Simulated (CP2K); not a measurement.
**C2H9AlOSi (SMILES O[CH]([AlH2])C[SiH3]): AM1**

What is the vertical electron affinity of C2H9AlOSi at AM1? 

The calculation is run with CP2K 2026.2.

1 further run of the same task is left out (it didn't finish).

### 1 The molecule

C2H9AlOSi: 14 atoms, total charge 0, spin state singlet. As SMILES, `O[CH]([AlH2])C[SiH3]`. The shape comes from a force field and isn't a relaxed structure. This is one conformer, not always the lowest.

Bond lengths: O1–C2 1.354 Å, C2–Al3 1.998 Å, C2–C4 1.529 Å, C4–Si5 1.876 Å, O1–H6 1.000 Å, C2–H7 1.139 Å, Al3–H8 1.644 Å, Al3–H9 1.609 Å, C4–H10 1.045 Å, C4–H11 1.179 Å, Si5–H12 1.501 Å, Si5–H13 1.527 Å, Si5–H14 1.438 Å. Some angles: O1–C2–Al3 108.4°, O1–C2–C4 115.6°, Al3–C2–C4 110.8°, C2–C4–Si5 112.4°, O1–C2–H7 109.0°, Al3–C2–H7 106.1°, C4–C2–H7 106.5°, C2–O1–H6 110.4°, C2–Al3–H8 118.6°, C2–Al3–H9 120.6°.

### 2 Energy and forces at AM1

molecule.inp reads:

```
&GLOBAL
    PROJECT molecule
    RUN_TYPE ENERGY_FORCE
    PRINT_LEVEL MEDIUM
&END GLOBAL
&FORCE_EVAL
    METHOD QS
    &DFT
        &QS
            METHOD AM1
            EPS_DEFAULT 1.0E-10
            &SE
                &COULOMB
                    CUTOFF [angstrom] 50
                    RC_RANGE [angstrom] 0
                &END COULOMB
                &EXCHANGE
                    CUTOFF [angstrom] 50
                    RC_RANGE [angstrom] 0
                &END EXCHANGE
            &END SE
        &END QS
        &POISSON
            PERIODIC NONE
            POISSON_SOLVER ANALYTIC
        &END POISSON
        &SCF
            SCF_GUESS ATOMIC
            EPS_SCF 1.0E-06
            MAX_SCF 50
            &OT
                MINIMIZER DIIS
                PRECONDITIONER FULL_SINGLE_INVERSE
            &END OT
            &OUTER_SCF
                EPS_SCF 1.0E-06
                MAX_SCF 8
            &END OUTER_SCF
        &END SCF
        ! extra output
        &PRINT
            &MOMENTS
                PERIODIC F
                REFERENCE COM
                MAX_MOMENT 1
            &END MOMENTS
            &MO_CUBES
                NLUMO 5
                NHOMO -1
                WRITE_CUBE F
            &END MO_CUBES
            &HIRSHFELD OFF
            &END HIRSHFELD
        &END PRINT
    &END DFT
    &SUBSYS
        ! box in angstrom
        &CELL
            ABC 13.7 15.1 15.5
            PERIODIC NONE
        &END CELL
        &COORD
            O      5.836950     8.048450     9.321850
            C      6.910650     7.574250     8.646750
            Al     7.332650     5.747750     9.338850
            C      6.781050     7.560350     7.123250
            Si     6.455650     9.267550     6.416550
            H      5.022150     7.512850     9.100650
            H      7.816950     8.220350     8.888950
            H      8.677850     4.985150     8.779850
            H      6.444250     5.088150    10.507350
            H      7.604750     7.117750     6.656050
            H      5.813950     6.927650     6.888550
            H      7.642550    10.114850     6.770050
            H      5.199350     9.898750     7.011850
            H      6.265950     9.206450     4.992650
        &END COORD
    &END SUBSYS
    ! extra output
    &PRINT
        &FORCES ON
        &END FORCES
    &END PRINT
&END FORCE_EVAL
```

Launch:

```console
$ OMP_NUM_THREADS=1 cp2k.psmp molecule.inp > molecule.out
```

What it wrote:

```text
CP2K| version string:                                       CP2K version 2026.2
[...]
 GLOBAL| Method name                                                        CP2K
[...]
 GLOBAL| Run type                                                   ENERGY_FORCE
[...]
                             - Atoms:                                         14
[...]
                             - Spherical basis functions:                     29
[...]
 Number of electrons:                                                         30
[...]
     1 OT DIIS     0.80E-01    0.0     0.28602781       -24.5725635300 -2.46E+01
[...]
    16 OT DIIS     0.80E-01    0.0     0.00000055       -30.5960452707 -1.20E-10
  *** SCF run converged in    16 steps ***
  Core-core repulsion energy [eV]:                           2112.16021007655445
  Core Hamiltonian energy [eV]:                             -1278.42897619927726
  Two-electron integral energy [eV]:                        -3332.58393245910429
  Electronic energy [eV]:                                   -2944.72094242882940
  Total energy [eV]:                                         -832.56073235227495
  Atomic reference energy [eV]:                               831.60666753208682
  Heat of formation [kcal/mol]:                               -22.00125916383610
[...]
 SE_DIPOLE| Moment [Debye]          0.18006866       1.06345167       0.89274647
 SE_DIPOLE| Derivative [a.u.]       0.00000000       0.00000000       0.00000000
 *** WARNING in qs_scf_post_se.F:140 :: Printing of MO cube files not ***
 *** implemented for Semi-Empirical method.                           ***
 ENERGY| Total FORCE_EVAL ( QS ) energy [hartree]            -30.596045270678040
 FORCES| Atomic forces [hartree/bohr]
 FORCES|   Atom     x               y               z               |f|
 FORCES|      1 -6.25029811E-02  2.19951467E-02  2.30486582E-02   7.01544708E-02
 FORCES|      2  5.80903441E-02 -5.39091289E-02 -3.25171792E-02   8.56624141E-02
 FORCES|      3  1.72491694E-02 -1.10981966E-02  2.65550243E-04   2.05127846E-02
 FORCES|      4 -7.77089133E-02  1.26787762E-02  2.58097694E-02   8.28587399E-02
 FORCES|      5 -1.43818785E-03  7.21063486E-03  2.59383204E-02   2.69603061E-02
 FORCES|      6  2.27974934E-02  1.06984222E-02  2.36576307E-03   2.52938486E-02
 FORCES|      7 -1.01277054E-02 -2.94870383E-03  5.62678623E-03   1.19551660E-02
 FORCES|      8 -3.94612402E-02  2.18876405E-02  1.62833903E-02   4.79729829E-02
 FORCES|      9  2.16403325E-02  1.72925355E-02 -3.15033906E-02   4.19499630E-02
 FORCES|     10  3.82938353E-02 -2.22233434E-02 -1.84378911E-02   4.79609283E-02
 FORCES|     11  2.64793604E-02  1.32915620E-02  2.88062159E-03   2.97677700E-02
 FORCES|     12 -1.06953236E-02 -5.29973152E-03 -4.61308873E-03   1.27967843E-02
 FORCES|     13  1.70474364E-02 -8.92513648E-03 -7.19977019E-03   2.05453119E-02
[...]
```

It took 1.2 s on 1 thread of Intel Xeon 6975P-C (Granite Rapids), shared host; peak memory 0.19 GiB.

### 3 The doublet anion at the same level

run.inp reads:

```
&global
    project run
    run_type ENERGY_FORCE
    print_level MEDIUM
&end global

&force_eval
    method QUICKSTEP
    &dft
        charge -1
        multiplicity 2
        uks T
        &qs
            method AM1
            eps_default 1.0E-10
            &se
                &coulomb
                    cutoff [angstrom] 50
                    rc_range [angstrom] 0
                &end coulomb
                &exchange
                    cutoff [angstrom] 50
                    rc_range [angstrom] 0
                &end exchange
            &end se
        &end qs
        &poisson
            periodic NONE
            poisson_solver ANALYTIC
        &end poisson
        &scf
            scf_guess ATOMIC
            eps_scf 1.0E-06
            max_scf 150
            added_mos 8
            &diagonalization
                algorithm STANDARD
            &end diagonalization
            &mixing
                method DIRECT_P_MIXING
                alpha 0.4
            &end mixing
        &end scf
        &print
            &moments
                periodic F
                reference COM
                max_moment 1
            &end moments
            &mo ON
                energies T
                occupation_numbers T
                ndigits 6
                &each
                    qs_scf 0
                &end each
                add_last NUMERIC
            &end mo
            &hirshfeld OFF
            &end hirshfeld
        &end print
    &end dft
    &subsys
        &cell
            abc [angstrom] 13.7 15.1 15.5
            periodic NONE
        &end cell
        &coord
            O      5.836950     8.048450     9.321850
            C      6.910650     7.574250     8.646750
            Al     7.332650     5.747750     9.338850
            C      6.781050     7.560350     7.123250
            Si     6.455650     9.267550     6.416550
            H      5.022150     7.512850     9.100650
            H      7.816950     8.220350     8.888950
            H      8.677850     4.985150     8.779850
            H      6.444250     5.088150    10.507350
            H      7.604750     7.117750     6.656050
            H      5.813950     6.927650     6.888550
            H      7.642550    10.114850     6.770050
            H      5.199350     9.898750     7.011850
            H      6.265950     9.206450     4.992650
        &end coord
    &end subsys
    &print
        &forces ON
        &end forces
    &end print
&end force_eval
```

Launch:

```console
$ OMP_NUM_THREADS=1 cp2k.psmp -i run.inp > run.out 2>&1
```

What it wrote:

```text
CP2K| version string:                                       CP2K version 2026.2
[...]
 GLOBAL| Method name                                                        CP2K
[...]
 GLOBAL| Run type                                                   ENERGY_FORCE
[...]
                             - Atoms:                                         14
[...]
                             - Spherical basis functions:                     29
[...]
 Number of electrons:                                                         16
[...]
     1 P_Mix/Diag. 0.40E+00    0.0     0.40887522       -23.4508189264 -2.35E+01
[...]
    20 DIIS/Diag.  0.12E-06    0.0     0.00000051       -30.6502319361 -6.02E-12
  *** SCF run converged in    20 steps ***
  Core-core repulsion energy [eV]:                           2112.16021007655445
  Core Hamiltonian energy [eV]:                             -1294.00183588211007
  Two-electron integral energy [eV]:                        -3304.38720139811130
  Electronic energy [eV]:                                   -2946.19543658116572
  Total energy [eV]:                                         -834.03522650461150
  Atomic reference energy [eV]:                               831.60666753208682
  Heat of formation [kcal/mol]:                               -56.00390478567157
[...]
 SE_DIPOLE| Moment [Debye]          2.70290394      -6.71198847       5.88292834
 SE_DIPOLE| Derivative [a.u.]       0.00000000       0.00000000       0.00000000
 ENERGY| Total FORCE_EVAL ( QS ) energy [hartree]            -30.650231936060052
 FORCES| Atomic forces [hartree/bohr]
 FORCES|   Atom     x               y               z               |f|
 FORCES|      1 -6.64921927E-02  2.66202903E-02  1.74321795E-02   7.37138551E-02
 FORCES|      2  6.34056023E-02 -5.21191304E-02 -2.76608700E-02   8.66129198E-02
 FORCES|      3  1.37923187E-02 -1.72183598E-02 -3.31628636E-03   2.23091400E-02
 FORCES|      4 -7.86763293E-02  1.25089284E-02  2.46792998E-02   8.33996758E-02
 FORCES|      5 -1.16540034E-03  4.08605444E-03  2.81594741E-02   2.84782370E-02
 FORCES|      6  2.65479821E-02  7.27705914E-03  4.72727245E-03   2.79302354E-02
 FORCES|      7 -1.19045926E-02 -3.60236658E-03  5.47262056E-03   1.35884490E-02
 FORCES|      8 -3.98114247E-02  2.27985515E-02  1.71946858E-02   4.89936803E-02
 FORCES|      9  2.34592074E-02  1.88251189E-02 -3.08821397E-02   4.31094661E-02
 FORCES|     10  3.74989477E-02 -2.21990124E-02 -1.68174231E-02   4.67096665E-02
 FORCES|     11  2.73425470E-02  1.33924663E-02  3.70472833E-03   3.06708011E-02
 FORCES|     12 -1.07698223E-02 -3.82441080E-03 -5.56151316E-03   1.27100598E-02
 FORCES|     13  1.67323009E-02 -7.62538686E-03 -8.14352850E-03   2.01105314E-02
[...]
```

Wall time 0.88 s (1 thread of Intel Xeon 6975P-C (Granite Rapids), shared host); peak memory 0.19 GiB.

### 4 Summary of results

At AM1:

| quantity | value |
| --- | --- |
| singlet C2H9AlOSi: total energy | -30.59605 Eh |
| singlet C2H9AlOSi: dipole moment | 1.40 D |
| singlet C2H9AlOSi: heat of formation at this unrelaxed shape | -22.0 kcal/mol |
| singlet C2H9AlOSi: largest force on an atom | 4.405 eV/Å |
| doublet anion: total energy | -30.65023 Eh |
| doublet anion: HOMO energy (highest over α and β) | -1.73 eV |
| doublet anion: LUMO energy (lowest over α and β) | 4.27 eV |
| doublet anion: heat of formation at this unrelaxed shape | -56.0 kcal/mol |
| doublet anion: largest force on an atom | 4.454 eV/Å |
| vertical electron affinity (to the doublet anion) | 1.474 eV |

At fixed nuclei the extra electron is bound by 1.47 eV (142 kJ/mol). The largest force (singlet C2H9AlOSi) is 4.40 eV/Å: the shape isn't a stationary point for this species at this level. A minimal valence basis can't be trusted even for the sign of an electron affinity.
